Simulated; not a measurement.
# NaTeP: one candidate structure, part 2 of 2

Where does NaTeP go from the start given, KLiTe type (P4/nmm, No. 129)?

DFT PBE, scalar-relativistic, plane waves, PAW.

## 4. Relaxing cell and atoms

Input file input.yaml:

```yaml
crystal:
  lattice:
    - [5.5205367644, 0.0, 0.0]
    - [0.0, 5.5205367644, 0.0]
    - [0.0, 0.0, 5.5741863647]
  atoms:
    - { symbol: Na, position: [0.5, 0.0, 0.605568571] }
    - { symbol: Na, position: [0.0, 0.5, 0.394431429] }
    - { symbol: Te, position: [0.0, 0.0, 0.0] }
    - { symbol: Te, position: [0.5, 0.5, 0.0] }
    - { symbol: P, position: [0.5, 0.0, 0.1048190874] }
    - { symbol: P, position: [0.0, 0.5, 0.8951809126] }
basis:
  ecutwfc: 420
kpoints:
  mp_grid: { grid: [8, 8, 8] }
hamiltonian:
  xc: pbe
scf:
  occupations: { method: gaussian, width: 0.1 }
output:
  forces: true
  stress: true
  eigenvalues: true
relax:
  adjacent_minimum: "off"
  f_tol: 0.01
  max_steps: 80
  cell: { stress_tol: 0.05 }
```

Run with:

```sh
> dft run input.yaml --threads 1 --pin off --max-ram 2560MiB --backend cpu --events-out ev --progress --plain --runs-dir out
```

What it wrote:

```text
Warning: RAYON_NUM_THREADS=1 ignored (pool sized by the plan → 1); use --threads N
Engine: dft, aarch64-unknown-linux-gnu
Pseudopotentials: kind: paw
Pseudopotential: Na, paw, valence charge 9, recommended cutoff 420 eV (normal), Na.paw
Pseudopotential: Te, paw, valence charge 16, recommended cutoff 420 eV (normal), Te.paw
Pseudopotential: P, paw, valence charge 5, recommended cutoff 420 eV (normal), P.paw
Functional definition: PBE
  parameter kappa = 0.804
  parameter beta = 0.06672455060314922
  exchange = pbe_x(kappa = kappa, mu = beta*pi^2/3)
  correlation = pbe_c(beta = beta)
Crystal: 6 atoms, lattice volume = 169.881 Å³
Basis set: ecut = 420 eV, 3319 PW (Γ), exchange–correlation on 80×80×80 points (8 copies of the dense FFT grid, shifted against one another)
Bands: 36, of which v1, the nominal top of the filled ones, is band 30 counted from 1 (29 counted from 0)
Symmetry: 16 space group operations
Space group: P4/nmm (ITA 129), of the structure as read, at distance tolerance 5.5e-5 Å
k-points: 75 of 512
Non-local potential: Na, projectors of the file, l = 0: 3, l = 1: 2, l = 2: 1
Non-local potential: Te, projectors of the file, l = 0: 2, l = 1: 2, l = 2: 2, l = 3: 2
Non-local potential: P, projectors of the file, l = 0: 2, l = 1: 2, l = 2: 2
PAW form: soft (Blöchl's): semilocal exchange-correlation on the pseudo side does not see the compensation charge
PAW one-centre angular grid: Na, 110 points (default); XC on 64 Gauss nodes
PAW one-centre angular grid: Te, 590 points (default); XC on 64 Gauss nodes
PAW one-centre angular grid: P, 110 points (default); XC on 64 Gauss nodes
Initial density: superposition of atomic densities (neutral atoms: chi_scale 0, normalization atom), corrected by the library's trained network
Initial wavefunctions: pseudopotential atomic-orbital guess
Functional: x = pbe(κ = 0.804, μ = 0.2195149727645171), c = pbe(β = 0.06672455060314922)
SCF iter   1: F=—  HF=-18444.738235 eV  |F-HF|=—  |Δ(HF+E_count)|=         —  Δρ=3.15e-3  dr2=3.27e-2  ethr=1.77e-3  ⟨swp⟩=7.6  Hψ=11829  notcnv=0
preconditioner: auto → LDOS  [metal: Δε(μ)=0.005 eV  Ē_g=7.706 eV  σ=0.100 eV  W_gap=0.03  n_scr=32 (ndim 8)  ℏωp=14.0 eV  f_vac=0.131  D(μ)=1.67/eV (n_scr^D=6)  β→1.0]
SCF iter   2: F=—  HF=-18444.731712 eV  |F-HF|=—  |Δ(HF+E_count)|=   6.52e-3  Δρ=1.91e-3  dr2=9.99e-3  ethr=5.45e-5  ⟨swp⟩=3.1  Hψ=5220  notcnv=0  defer=68
SCF iter   3: F=—  HF=-18444.728850 eV  |F-HF|=—  |Δ(HF+E_count)|=   2.86e-3  Δρ=3.67e-4  dr2=4.01e-4  ethr=1.66e-5  ⟨swp⟩=2.0  Hψ=3426  notcnv=0  defer=68
SCF iter   4: F=—  HF=-18444.728791 eV  |F-HF|=—  |Δ(HF+E_count)|=   5.95e-5  Δρ=6.49e-5  dr2=8.90e-6  ethr=6.68e-7  ⟨swp⟩=2.7  Hψ=3766  notcnv=0  defer=68
SCF iter   5: F=—  HF=-18444.728713 eV  |F-HF|=—  |Δ(HF+E_count)|=   7.74e-5  Δρ=1.78e-5  dr2=3.98e-7  ethr=1.48e-8  ⟨swp⟩=3.3  Hψ=5522  notcnv=0  defer=64
SCF iter   6: F=-18444.728714 eV  HF=-18444.728714 eV  |F-HF|=8.56e-9  |Δ(HF+E_count)|=   6.10e-7  Δρ=3.10e-6  dr2=1.35e-8  ethr=1.67e-10  ⟨swp⟩=10.8  Hψ=12867  notcnv=0
SCF 1 converged in 6 iterations: F = -18444.728714 eV  dr2 = 1.35e-8
relax step   1: F+E_penalty+E_count = -18444.72871398 eV  Δ(F+E_penalty+E_count) = +0.000e0 eV  max|allowed force component| = 1.191e-1 eV/Å  Δτ_max = 0.0000 Å  P = +0.522 GPa  Ω = 169.881 Å³  (6 SCF iters, dr2 threshold 1.00e-7 eV, accepted)
Crystal: 6 atoms, lattice volume = 172.410 Å³
Basis set: ecut = 420 eV, 3407 PW (Γ), exchange–correlation on 80×80×80 points (8 copies of the dense FFT grid, shifted against one another)
Initial density: handed on by an earlier stage of this run
Initial wavefunctions: those handed on with the density
iter 1 solved again at ethr=6.17e-5 eV; its pass at ethr=3.10e-3 eV (dr2=3.70e-2 eV) is discarded
SCF iter   1: F=—  HF=-18444.741926 eV  |F-HF|=—  |Δ(HF+E_count)|=         —  Δρ=5.06e-3  dr2=3.80e-2  ethr=6.17e-5  ⟨swp⟩=1.8  Hψ=13364  notcnv=0
preconditioner: auto → Resta (q_TF=auto, 2.288 Å⁻¹)  ε∞=4.3  [insulator: Δε(μ)=0.102 eV  Ē_g=7.590 eV  σ=0.100 eV  W_gap=0.53  n_scr=32 (ndim 8)  ℏωp=13.9 eV  f_vac=0.147  D(μ)=1.08/eV (n_scr^D=0)  ε∞_Penn≈4.3]
SCF iter   2: F=—  HF=-18444.732946 eV  |F-HF|=—  |Δ(HF+E_count)|=   8.98e-3  Δρ=2.54e-3  dr2=6.64e-3  ethr=6.17e-5  ⟨swp⟩=2.0  Hψ=3140  notcnv=0
SCF iter   3: F=—  HF=-18444.731565 eV  |F-HF|=—  |Δ(HF+E_count)|=   1.38e-3  Δρ=5.69e-4  dr2=4.16e-4  ethr=1.11e-5  ⟨swp⟩=2.0  Hψ=3801  notcnv=0
SCF iter   4: F=—  HF=-18444.731549 eV  |F-HF|=—  |Δ(HF+E_count)|=   1.62e-5  Δρ=1.22e-4  dr2=3.77e-5  ethr=6.93e-7  ⟨swp⟩=3.0  Hψ=4745  notcnv=0
SCF iter   5: F=—  HF=-18444.731568 eV  |F-HF|=—  |Δ(HF+E_count)|=   1.92e-5  Δρ=3.07e-5  dr2=4.24e-6  ethr=6.28e-8  ⟨swp⟩=2.0  Hψ=3326  notcnv=0
SCF iter   6: F=-18444.731572 eV  HF=-18444.731572 eV  |F-HF|=3.28e-7  |Δ(HF+E_count)|=   3.69e-6  Δρ=1.00e-5  dr2=4.18e-7  ethr=1.00e-9  ⟨swp⟩=8.8  Hψ=12399  notcnv=0
SCF 2 converged in 6 iterations: F = -18444.731572 eV  dr2 = 4.18e-7
relax step   2: F+E_penalty+E_count = -18444.73157213 eV  Δ(F+E_penalty+E_count) = -2.858e-3 eV  max|allowed force component| = 1.101e-1 eV/Å  Δτ_max = 0.0734 Å  P = -0.323 GPa  Ω = 172.410 Å³  energy of the carried Pulay correction = -2.520e-4 eV  (6 SCF iters, dr2 threshold 6.00e-7 eV, accepted)
Crystal: 6 atoms, lattice volume = 171.508 Å³
Basis set: ecut = 420 eV, 3359 PW (Γ), exchange–correlation on 80×80×80 points (8 copies of the dense FFT grid, shifted against one another)
iter 1 solved again at ethr=1.34e-5 eV; its pass at ethr=3.10e-3 eV (dr2=8.06e-3 eV) is discarded
SCF iter   1: F=—  HF=-18444.739766 eV  |F-HF|=—  |Δ(HF+E_count)|=         —  Δρ=2.36e-3  dr2=7.87e-3  ethr=1.34e-5  ⟨swp⟩=3.2  Hψ=13639  notcnv=0
preconditioner: auto → Kerker (q_TF=auto, 2.290 Å⁻¹)  [metal: Δε(μ)=0.083 eV  Ē_g=7.623 eV  σ=0.100 eV  W_gap=0.44  n_scr=32 (ndim 8)  ℏωp=13.9 eV  f_vac=0.143  D(μ)=1.06/eV (n_scr^D=0)]
SCF iter   2: F=—  HF=-18444.738170 eV  |F-HF|=—  |Δ(HF+E_count)|=   1.60e-3  Δρ=1.30e-3  dr2=2.18e-3  ethr=1.31e-5  ⟨swp⟩=1.9  Hψ=2867  notcnv=0
SCF iter   3: F=—  HF=-18444.737607 eV  |F-HF|=—  |Δ(HF+E_count)|=   5.63e-4  Δρ=1.57e-4  dr2=3.43e-5  ethr=3.64e-6  ⟨swp⟩=2.0  Hψ=3779  notcnv=0
SCF iter   4: F=—  HF=-18444.737408 eV  |F-HF|=—  |Δ(HF+E_count)|=   1.99e-4  Δρ=4.78e-5  dr2=4.33e-6  ethr=5.72e-8  ⟨swp⟩=2.0  Hψ=4122  notcnv=0
SCF iter   5: F=—  HF=-18444.737412 eV  |F-HF|=—  |Δ(HF+E_count)|=   3.70e-6  Δρ=1.38e-5  dr2=9.36e-7  ethr=1.00e-9  ⟨swp⟩=9.1  Hψ=12388  notcnv=0
SCF iter   6: F=-18444.737413 eV  HF=-18444.737412 eV  |F-HF|=2.48e-8  |Δ(HF+E_count)|=   7.07e-7  Δρ=6.90e-6  dr2=3.66e-7  ethr=1.00e-9  ⟨swp⟩=5.1  Hψ=9798  notcnv=0
SCF 3 converged in 6 iterations: F = -18444.737413 eV  dr2 = 3.66e-7
relax step   3: F+E_penalty+E_count = -18444.73741252 eV  Δ(F+E_penalty+E_count) = -5.840e-3 eV  max|allowed force component| = 2.864e-3 eV/Å  Δτ_max = 0.0348 Å  P = -0.005 GPa  Ω = 171.508 Å³  energy of the carried Pulay correction = -1.626e-4 eV  (6 SCF iters, dr2 threshold 6.00e-7 eV, accepted)
Crystal: 6 atoms, lattice volume = 171.444 Å³
iter 1 solved again at ethr=5.12e-8 eV; its pass at ethr=3.10e-3 eV (dr2=3.07e-5 eV) is discarded
SCF iter   1: F=—  HF=-18444.737681 eV  |F-HF|=—  |Δ(HF+E_count)|=         —  Δρ=1.69e-4  dr2=3.33e-5  ethr=5.12e-8  ⟨swp⟩=3.0  Hψ=13025  notcnv=0
preconditioner: auto → Kerker (q_TF=auto, 2.290 Å⁻¹)  [metal: Δε(μ)=0.066 eV  Ē_g=7.628 eV  σ=0.100 eV  W_gap=0.36  n_scr=32 (ndim 8)  ℏωp=13.9 eV  f_vac=0.145  D(μ)=1.10/eV (n_scr^D=0)]
SCF iter   2: F=—  HF=-18444.737471 eV  |F-HF|=—  |Δ(HF+E_count)|=   2.10e-4  Δρ=9.69e-5  dr2=1.10e-5  ethr=5.12e-8  ⟨swp⟩=2.0  Hψ=3715  notcnv=0
SCF iter   3: F=—  HF=-18444.737468 eV  |F-HF|=—  |Δ(HF+E_count)|=   3.03e-6  Δρ=1.01e-5  dr2=2.24e-7  ethr=1.84e-8  ⟨swp⟩=2.0  Hψ=3751  notcnv=0
SCF iter   4: F=—  HF=-18444.737469 eV  |F-HF|=—  |Δ(HF+E_count)|=   1.12e-6  Δρ=4.05e-6  dr2=5.35e-8  ethr=3.73e-10  ⟨swp⟩=2.0  Hψ=4954  notcnv=0
SCF iter   5: F=—  HF=-18444.737469 eV  |F-HF|=—  |Δ(HF+E_count)|=   6.31e-9  Δρ=1.62e-6  dr2=1.66e-8  ethr=8.92e-11  ⟨swp⟩=2.0  Hψ=4854  notcnv=0
SCF iter   6: F=-18444.737469 eV  HF=-18444.737469 eV  |F-HF|=5.82e-10  |Δ(HF+E_count)|=   4.76e-9  Δρ=7.51e-7  dr2=3.25e-9  ethr=1.23e-11  ⟨swp⟩=6.0  Hψ=10838  notcnv=0
SCF 4 converged in 6 iterations: F = -18444.737469 eV  dr2 = 3.25e-9
relax step   4: F+E_penalty+E_count = -18444.73746879 eV  Δ(F+E_penalty+E_count) = -5.627e-5 eV  max|allowed force component| = 1.325e-3 eV/Å  Δτ_max = 0.0025 Å  P = +0.010 GPa  Ω = 171.444 Å³  energy of the carried Pulay correction = -1.562e-4 eV  (6 SCF iters, dr2 threshold 7.37e-9 eV, accepted)
Initial wavefunctions: pseudopotential atomic-orbital guess (no wavefunctions were taken with the density)
iter 1 solved again at ethr=1.89e-7 eV; its pass at ethr=3.10e-3 eV (dr2=1.13e-4 eV) is discarded
SCF iter   1: F=—  HF=-18444.735524 eV  |F-HF|=—  |Δ(HF+E_count)|=         —  Δρ=1.67e-4  dr2=2.10e-6  ethr=1.89e-7  ⟨swp⟩=4.0  Hψ=19421  notcnv=0
preconditioner: auto → Kerker (q_TF=auto, 2.290 Å⁻¹)  [metal: Δε(μ)=0.068 eV  Ē_g=7.629 eV  σ=0.100 eV  W_gap=0.37  n_scr=32 (ndim 8)  ℏωp=13.9 eV  f_vac=0.145  D(μ)=1.10/eV (n_scr^D=0)]
SCF iter   2: F=—  HF=-18444.737063 eV  |F-HF|=—  |Δ(HF+E_count)|=   1.54e-3  Δρ=8.44e-5  dr2=2.76e-7  ethr=3.50e-9  ⟨swp⟩=2.3  Hψ=5025  notcnv=0
SCF iter   3: F=—  HF=-18444.737604 eV  |F-HF|=—  |Δ(HF+E_count)|=   5.42e-4  Δρ=1.69e-5  dr2=2.38e-8  ethr=4.60e-10  ⟨swp⟩=2.7  Hψ=4219  notcnv=0
SCF iter   4: F=—  HF=-18444.737626 eV  |F-HF|=—  |Δ(HF+E_count)|=   2.17e-5  Δρ=1.79e-6  dr2=5.62e-9  ethr=3.97e-11  ⟨swp⟩=2.8  Hψ=4257  notcnv=0
SCF iter   5: F=—  HF=-18444.737626 eV  |F-HF|=—  |Δ(HF+E_count)|=   1.85e-7  Δρ=5.80e-7  dr2=2.47e-9  ethr=9.37e-12  ⟨swp⟩=2.0  Hψ=3124  notcnv=0
SCF iter   6: F=—  HF=-18444.737626 eV  |F-HF|=—  |Δ(HF+E_count)|=   2.16e-9  Δρ=3.46e-7  dr2=8.83e-10  ethr=4.11e-12  ⟨swp⟩=2.0  Hψ=3054  notcnv=0
SCF iter   7: F=-18444.737626 eV  HF=-18444.737626 eV  |F-HF|=2.91e-11  |Δ(HF+E_count)|=  4.91e-10  Δρ=8.61e-8  dr2=1.79e-11  ethr=1.00e-12  ⟨swp⟩=5.2  Hψ=12286  notcnv=0
SCF 5 converged in 7 iterations: F = -18444.737626 eV  dr2 = 1.79e-11
relax step   5: F+E_penalty+E_count = -18444.73762631 eV  Δ(F+E_penalty+E_count) = -1.575e-4 eV  max|allowed force component| = 1.311e-3 eV/Å  Δτ_max = 0.0000 Å  P = +0.010 GPa  Ω = 171.444 Å³  stress off target by 3.41e-2 GPa  SCF on the basis re-selected at this cell (its energy is not comparable with the rows above)  (7 SCF iters)
basis re-selected at this cell: Δ(F+E_penalty+E_count) = -1.575e-4 eV, ΔP = -0.000 GPa vs the last step (what re-selecting the basis moved, of the pressure what is left beyond the Pulay correction that the steps carried, after the strain that the cell walked since its last selection, with what the two solves' SCF thresholds leave and, on support functions, any second-order correction that the steps lacked; it is no measure of the basis error at this ecutwfc). This SCF's stress stands 3.41e-2 GPa from its target on what of the cell is left free (relax.cell.stress_tol is 5.00e-2 GPa) and its largest allowed force component is 1.31e-3 eV/Å (relax.f_tol is 1.00e-2 eV/Å): within both
SCF converged after 7 iterations
Free energy (F): -18444.737626 eV
Harris-Foulkes:  -18444.737626 eV  (|F-HF|=2.91e-11)
Internal energy: -18444.732136 eV  (E = F + TS)
E sigma→0 (E₀):  -18444.734881 eV
Entropy (-TS):   -0.005490 eV (-0.915 meV/atom)
Fermi energy:    5.970271 eV
--- Per-component energies (eV) ---
  E_band       = -1023.608799
  E_kinetic    = 738.674295
  E_local      = -6002.850722  (includes V_loc(G=0)·N_el)
  E_nonlocal   = -322.337637
  E_hartree    = 2922.537733
  E_xc         = -447.717038
  E_vxc        = -427.632309  (∫ρ·V_xc dr)
  E_paw        = -10989.532658  (= ΣΔE_a)
  E_vpaw       = -854.537292  (= ΣTr[D̂ρ^β])
  E_aug_tail   = -0.000417  (compensation charges beyond the density's cutoff)
  E_ewald      = -4343.505693
  E_smearing   = -0.005490  (= −TS)
  E_closure    = -0.000000  (closes the sum)
  Σ components = -18444.737626   (vs F -18444.737626, Δ=0.00e0)
--- Forces (eV/Å), atoms counted from 1 ---
  atom   1  Na     0.00000000     0.00000000     0.00131114
  atom   2  Na     0.00000000     0.00000000    -0.00131114
  atom   3  Te     0.00000000     0.00000000     0.00000000
  atom   4  Te     0.00000000     0.00000000     0.00000000
  atom   5  P      0.00000000     0.00000000    -0.00064331
  atom   6  P      0.00000000     0.00000000     0.00064331
  max |Σ_I F_I| component: 1.52e-18 eV/Å
--- Stress (GPa, compression-positive) ---
       -0.001988       0.000000       0.000000
        0.000000      -0.001988       0.000000
        0.000000       0.000000       0.034102
  P = ⅓ Tr σ = 0.0100 GPa (0.100 kbar)
--- Band table (eV; the first three rows and the last of 75) ---
  k-point 0: bands = ["-46.7626", "-46.7623", "-31.3783", "-31.3708", "-31.3703", "-31.3673", "-31.2377", "-31.2377", "-31.2366", "-31.2366", "-31.1911", "-31.1879", "-18.7115", "-18.7115", "-18.7065", "-18.7065", "-18.6315", "-18.6313", "-7.3033", "-4.8607", "-3.7773", "-1.1998", "0.1327", "0.1327", "2.2955", "2.4854", "2.4854", "4.1497", "4.3670", "6.0852", "7.0713", "8.0089", "8.0089", "8.9677", "9.8208", "9.8208"]
  k-point 1: bands = ["-46.7626", "-46.7623", "-31.3783", "-31.3708", "-31.3703", "-31.3674", "-31.2377", "-31.2377", "-31.2366", "-31.2366", "-31.1911", "-31.1879", "-18.7115", "-18.7115", "-18.7066", "-18.7066", "-18.6317", "-18.6314", "-7.2969", "-4.8580", "-3.7751", "-1.1982", "0.1382", "0.1382", "2.1507", "2.4854", "2.4854", "4.2373", "4.3046", "6.0778", "7.2443", "7.8661", "7.8661", "8.9936", "9.8514", "9.8514"]
  k-point 2: bands = ["-46.7626", "-46.7623", "-31.3783", "-31.3708", "-31.3703", "-31.3673", "-31.2377", "-31.2377", "-31.2366", "-31.2366", "-31.1911", "-31.1879", "-18.7115", "-18.7115", "-18.7066", "-18.7066", "-18.6322", "-18.6317", "-7.2812", "-4.8514", "-3.7701", "-1.1941", "0.1517", "0.1517", "1.8713", "2.4853", "2.4853", "4.1630", "4.3313", "6.0928", "7.5876", "7.5876", "7.7720", "9.0596", "9.8446", "9.8446"]
  k-point 74: bands = ["-46.7624", "-46.7624", "-31.3744", "-31.3744", "-31.3689", "-31.3689", "-31.2379", "-31.2379", "-31.2365", "-31.2365", "-31.1894", "-31.1894", "-18.7121", "-18.7121", "-18.7063", "-18.7063", "-18.6324", "-18.6324", "-5.6539", "-5.6539", "-4.5364", "-4.5364", "2.5142", "2.5142", "2.7579", "2.7579", "4.8517", "4.8517", "5.7007", "5.7007", "5.8256", "5.8256", "6.1542", "6.1542", "10.0119", "10.0119"]
--- Relaxed structure (4 steps of the walk, 4 accepted, 1 SCFs on fresh bases) ---
  F+E_penalty+E_count = -18444.73762631 eV   max|allowed force component| = 1.311e-3 eV/Å   (the final SCF, on the basis selected at the relaxed cell)
  cell:  # Å, volume = 171.4443 Å³
    - [5.543223757456439, 0.0, 0.0]
    - [0.0, 5.543223757456439, 0.0]
    - [0.0, 0.0, 5.5795376198519255]
  atoms:
    - { symbol: Na, position: [0.5000000000000001, -9.085063242131185e-38, 0.6128517043280429] }
    - { symbol: Na, position: [9.936787921080984e-37, 0.5000000000000001, 0.3871482956719571] }
    - { symbol: Te, position: [1.879472458215889e-36, -9.085063242131185e-38, 2.4185609752996157e-34] }
    - { symbol: Te, position: [0.5000000000000001, 0.5000000000000001, 1.0365261322712637e-34] }
    - { symbol: P, position: [0.5000000000000001, -9.085063242131185e-38, 0.11217765328787387] }
    - { symbol: P, position: [-1.0163914502134262e-36, 0.5000000000000001, 0.8878223467121261] }
```

Run time: 2.9 min. Hardware: 1 thread of Arm Neoverse V1, shared host; peak memory 0.62 GiB.

Relaxation path:

| step | energy from step 1 (eV/cell) | largest force component (eV/Å) | pressure (GPa) | volume (Å³) |
| --- | --- | --- | --- | --- |
| 1 | 0.0000 | 0.1191 | 0.52 | 169.88 |
| 2 | -0.0029 | 0.1101 | -0.32 | 172.41 |
| 3 | -0.0087 | 0.0029 | -0.01 | 171.51 |
| 4 | -0.0088 | 0.0013 | 0.01 | 171.44 |
| 5 | -0.0089 | 0.0013 | 0.01 | 171.44 |

Step 1 is the start. Step 5 repeats the geometry before it on a plane-wave basis chosen anew for that cell, so its energy need not be comparable with the rows above.

|  | before | after | change |
| --- | --- | --- | --- |
| a (Å) | 5.521 | 5.543 | +0.4 % |
| b (Å) | 5.521 | 5.543 | +0.4 % |
| c (Å) | 5.574 | 5.580 | +0.1 % |
| volume (Å³/atom) | 28.31 | 28.57 | +0.9 % |
| shortest distance (Å) | 2.783 | 2.786 | +0.1 % |
| space group (0.01 Å) | P4/nmm | P4/nmm | same |

The run keeps the 16 symmetry operations of the start, so it could not have lowered the symmetry.

## 5. Results

This closing draws on all 2 parts. Changes of volume or cell count from the first structure of part 1.

Formation energies count from the elements, computed with the same settings in runs not shown here.

```
                          quantity                                                                      value
                              cell  a = 5.543 Å, b = 5.543 Å, c = 5.580 Å, α = 90.00°, β = 90.00°, γ = 90.00°
                       space group                                                           P4/nmm (No. 129)
                            volume                                                              28.57 Å³/atom
                   gap on the mesh                                                               none (metal)
formation energy from the elements                                                             -0.106 eV/atom
```

The space group stayed P4/nmm, and from the first guess the volume went from 24.50 to 28.57 Å³/atom. With -0.11 eV/atom it lies under the elements, which doesn't yet make it stable against other compounds of them. Spin-orbit coupling is left out for Te.
